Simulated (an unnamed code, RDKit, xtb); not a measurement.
**C3H6O4Si: ranking a sample of isomers**

Which of a sample of isomers of C3H6O4Si is the most stable in the gas at 298.15 K, and what are its properties? The sample is small against all isomers, and the most stable one of this formula need not be in it.

Plan: many cheap relaxations first (GFN2-xTB), then density-functional screening, relaxation at PBE-D3(BJ)/def2-SVP, vibrations (at GFN2-xTB) and a final energy. The numbers are computed, not measured.

### Step 1. Possible bonding patterns

Isomers were taken from a list of plausible structures; this is a sample, not all of them. That gives 10 candidates.

```
label                  SMILES     spin
 c095     COC(=O)C(=O)O[SiH3]  singlet
 c131       O=COC[SiH2]C(=O)O  singlet
 c149       C=C(OC=O)O[SiH2]O  singlet
 c207    O=C(O)/C=C/[SiH](O)O  singlet
 c234     CC(=O)O[SiH2]C(=O)O  singlet
 c434  O=C1OC[C@H](O[SiH3])O1  singlet
 c436   CO[C@@H]1O[SiH2]OC1=O  singlet
 c501   O=CO[C@H](C=O)O[SiH3]  singlet
 c808   O=CO[C@@H]1CO[SiH2]O1  singlet
 c936     C=CC(=O)[Si](O)(O)O  singlet
```

Candidates are built by distance geometry, with a force field where one applies, in up to four conformers (letters a to d).

Q: Predict the outcome of this search (final energies at CCSD(T)/def2-SVP + MP2/def2-TZVPP - MP2/def2-SVP).

| quantity | value |
| --- | --- |
| lowest structure found | C=CC(=O)[Si](O)(O)O, singlet |
| next finalist | O=C(O)/C=C/[SiH](O)O, singlet, 16.6 kcal/mol higher in G |
| share at equilibrium, among the finalists | 100.0 % |

The lowest structure found is `C=CC(=O)[Si](O)(O)O`. The margin of 16.6 kcal/mol over the next finalist is beyond the usual error of the last level; it says nothing of structures that weren't ranked. r2SCAN-D4/def2-SVP, PBE-D3(BJ)/def2-SVP, HF/def2-SVP and MP2/def2-SVP already put its bonding pattern lowest among the structures in one piece; GFN2-xTB and HF/STO-3G favour the singlet CO[C@@H]1O[SiH2]OC1=O (c436a, not a finalist). 4 minima inside the window were never screened. The search is not exhaustive (a finite list of starts, one conformer a finalist), so a lower isomer can't be ruled out. Only 10 drawn patterns were tried, so whole families of isomers are missing, and the result ranks this sample alone.

Hardware: 4 threads of Arm Neoverse V2. One program was a development build of the unnamed code.
